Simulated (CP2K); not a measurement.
# C2HBBr (SMILES [C]#CBBr): IPEA1-xTB

Aim: the vertical electron affinity of C2HBBr at IPEA1-xTB, from 2 runs. 

The calculation is run with CP2K 2026.2.

6 further runs of the same task are left out: 2 that didn't finish, 4 set aside as unsound or not needed.

## (1) Starting point

C2HBBr: 5 atoms, total charge 0, spin state doublet. As SMILES, `[C]#CBBr`. The shape is that of a GFN2-xTB optimisation.

Bond lengths: C1–C2 1.206 Å, C2–B3 1.502 Å, B3–Br4 1.856 Å, B3–H5 1.170 Å. Angles: C1–C2–B3 176.6°, C2–B3–Br4 120.1°, C2–B3–H5 119.4°, Br4–B3–H5 120.6°.

## (2) Energy and gradient at IPEA1-xTB

The input, run.inp:

```
&GLOBAL
    PROJECT_NAME run
    RUN_TYPE ENERGY_FORCE
    PRINT_LEVEL MEDIUM
&END GLOBAL
&FORCE_EVAL
    METHOD Quickstep
    &DFT
        MULTIPLICITY 2
        UNRESTRICTED_KOHN_SHAM T
        &QS
            METHOD XTB
            EPS_DEFAULT 1.0E-10
            &XTB
                GFN_TYPE TBLITE
                &TBLITE
                    METHOD IPEA1
                &END TBLITE
                CHECK_ATOMIC_CHARGES F
            &END XTB
        &END QS
        &POISSON
            PERIODIC NONE
            POISSON_SOLVER ANALYTIC
        &END POISSON
        # SCF settings
        &SCF
            SCF_GUESS ATOMIC
            EPS_SCF 1.0E-06
            MAX_SCF 150
            ADDED_MOS 8
            &DIAGONALIZATION
                ALGORITHM STANDARD
            &END DIAGONALIZATION
            &MIXING
                METHOD DIRECT_P_MIXING
                ALPHA 0.4
            &END MIXING
            &SMEAR ON
                METHOD FERMI_DIRAC
                ELECTRONIC_TEMPERATURE [K] 300
            &END SMEAR
        &END SCF
        &PRINT
            &MOMENTS
                PERIODIC F
                REFERENCE COM
                MAX_MOMENT 1
            &END MOMENTS
            &MO ON
                ENERGIES T
                OCCUPATION_NUMBERS T
                NDIGITS 6
                &EACH
                    QS_SCF 0
                &END EACH
                ADD_LAST NUMERIC
            &END MO
            &HIRSHFELD OFF
            &END HIRSHFELD
        &END PRINT
    &END DFT
    # structure
    &SUBSYS
        &CELL
            ABC 14.5 14.7 14.4
            PERIODIC NONE
        &END CELL
        &COORD
            C      8.418680     5.984760     8.408985
            C      8.148720     6.859590     7.623895
            B      7.729700     7.915220     6.640665
            Br     5.991140     7.943290     5.991015
            H      8.508860     8.715240     6.291215
        &END COORD
    &END SUBSYS
    # extra output
    &PRINT
        &FORCES ON
        &END FORCES
    &END PRINT
&END FORCE_EVAL
```

Started as:

```
OMP_NUM_THREADS=1 cp2k.psmp -i run.inp -o run.out
```

The program printed:

```text
CP2K| version string:                                       CP2K version 2026.2
[...]
 GLOBAL| Method name                                                        CP2K
[...]
 GLOBAL| Run type                                                   ENERGY_FORCE
[...]
                             - Atoms:                                          5
[...]
                             - Spherical basis functions:                     26
[...]
 Number of electrons:                                                         10
[...]
  *** SCF run converged in    18 steps ***
[...]
  Fermi energy:                                                -0.43565656650369
[...]
 TB_DIPOLE| Moment [Debye]         -0.31024999       0.28048073      -0.33300915
 TB_DIPOLE| Derivative [a.u.]       0.00000000       0.00000000       0.00000000
[...]
 ENERGY| Total FORCE_EVAL ( QS ) energy [hartree]            -10.610874209994876
 FORCES| Atomic forces [hartree/bohr]
 FORCES|   Atom     x               y               z               |f|
 FORCES|      1  3.77065065E-04 -1.46676016E-03  1.31758034E-03   2.00738172E-03
 FORCES|      2  6.25206745E-05 -5.62631301E-03  4.41137549E-03   7.14979305E-03
 FORCES|      3  3.54896825E-02 -2.16915575E-04  1.29961428E-02   3.77950306E-02
 FORCES|      4 -4.16434595E-02 -1.11641987E-04 -1.49415740E-02   4.42429748E-02
 FORCES|      5  5.71419131E-03  7.42163073E-03 -3.78352463E-03   1.01018634E-02
 FORCES| Sum     7.11236625E-17  2.30718222E-16 -1.31405303E-16
 FORCES| Total atomic force                                       2.74876022E-16
[...]
```

Run time: 0.24 s. Hardware: 1 thread of Arm Neoverse V2, shared host.

## (3) The singlet anion

The input, calc.inp:

```
&GLOBAL
  PROJECT_NAME calc
  RUN_TYPE ENERGY_FORCE
  PRINT_LEVEL MEDIUM
&END

&FORCE_EVAL
  METHOD QUICKSTEP
  &DFT
    CHARGE -1
    &QS
      METHOD XTB
      EPS_DEFAULT 1.0E-10
      &XTB
        GFN_TYPE TBLITE
        &TBLITE
          METHOD IPEA1
        &END
        CHECK_ATOMIC_CHARGES F
      &END
    &END
    # no periodic images
    &POISSON
      PERIODIC NONE
      POISSON_SOLVER ANALYTIC
    &END
    # self-consistent field
    &SCF
      SCF_GUESS ATOMIC
      EPS_SCF 1.0E-06
      MAX_SCF 150
      ADDED_MOS 8
      &DIAGONALIZATION
        ALGORITHM STANDARD
      &END
      &MIXING
        METHOD DIRECT_P_MIXING
        ALPHA 0.4
      &END
      &SMEAR ON
        METHOD FERMI_DIRAC
        ELECTRONIC_TEMPERATURE [K] 300
      &END
    &END
    &PRINT
      &MOMENTS
        PERIODIC F
        REFERENCE COM
        MAX_MOMENT 1
      &END
      &MO ON
        ENERGIES T
        OCCUPATION_NUMBERS T
        NDIGITS 6
        &EACH
          QS_SCF 0
        &END
        ADD_LAST NUMERIC
      &END
      &HIRSHFELD OFF
      &END
    &END
  &END
  &SUBSYS
    &CELL
      ABC 14.5 14.7 14.4
      PERIODIC NONE
    &END
    &COORD
      C      8.418680     5.984760     8.408985
      C      8.148720     6.859590     7.623895
      B      7.729700     7.915220     6.640665
      Br     5.991140     7.943290     5.991015
      H      8.508860     8.715240     6.291215
    &END
  &END
  # extra output
  &PRINT
    &FORCES ON
    &END
  &END
&END
```

Started as:

```
OMP_NUM_THREADS=1 cp2k.psmp -i calc.inp -o calc.out
```

The program printed:

```text
CP2K| version string:                                       CP2K version 2026.2
[...]
 GLOBAL| Method name                                                        CP2K
[...]
 GLOBAL| Run type                                                   ENERGY_FORCE
[...]
                             - Atoms:                                          5
[...]
                             - Spherical basis functions:                     26
[...]
 Number of electrons:                                                         20
[...]
  *** SCF run converged in    18 steps ***
[...]
  Fermi energy:                                                -0.10907710088484
[...]
 TB_DIPOLE| Moment [Debye]         -6.17824574       2.35887158      -4.08696573
 TB_DIPOLE| Derivative [a.u.]       0.00000000       0.00000000       0.00000000
[...]
 ENERGY| Total FORCE_EVAL ( QS ) energy [hartree]            -10.895821024546986
 FORCES| Atomic forces [hartree/bohr]
 FORCES|   Atom     x               y               z               |f|
 FORCES|      1  2.05863017E-02 -5.69147297E-02  5.21987190E-02   7.99236419E-02
 FORCES|      2 -2.63149445E-02  5.94692626E-02 -5.63151032E-02   8.60259284E-02
 FORCES|      3  6.60785839E-02 -2.32256154E-02  4.22137061E-02   8.17790036E-02
 FORCES|      4 -6.45825938E-02  4.84588976E-03 -2.71371310E-02   7.02197832E-02
 FORCES|      5  4.23265265E-03  1.58251927E-02 -1.09601908E-02   1.97098416E-02
 FORCES| Sum    -1.64798730E-16  3.81639165E-17 -1.17961196E-16
 FORCES| Total atomic force                                       2.06227908E-16
[...]
```

It took 0.22 s on 1 thread of Arm Neoverse V2, shared host.

## (4) Summary of results

At IPEA1-xTB:

```
                                                 quantity         value
                             doublet C2HBBr: total energy  -10.61087 Eh
doublet C2HBBr: dipole moment (from atomic charges alone)        0.53 D
       doublet C2HBBr: HOMO energy (highest over α and β)     -12.25 eV
        doublet C2HBBr: LUMO energy (lowest over α and β)     -11.46 eV
                 doublet C2HBBr: largest force on an atom    2.275 eV/Å
                              singlet anion: total energy  -10.89582 Eh
                               singlet anion: HOMO energy      -4.11 eV
                               singlet anion: LUMO energy      -2.07 eV
                             singlet anion: HOMO–LUMO gap       2.04 eV
                  singlet anion: largest force on an atom    4.424 eV/Å
        vertical electron affinity (to the singlet anion)      7.754 eV
```

What this shows: At fixed nuclei the extra electron is bound by 7.75 eV (748 kJ/mol). The largest force (doublet C2HBBr) is 2.28 eV/Å: the shape isn't a stationary point for this species at this level. No empirical shift is applied, and without it xTB methods put this difference several eV too high. The dipole (doublet C2HBBr) comes from point charges on the atoms alone, without atomic dipoles, so it is partial.
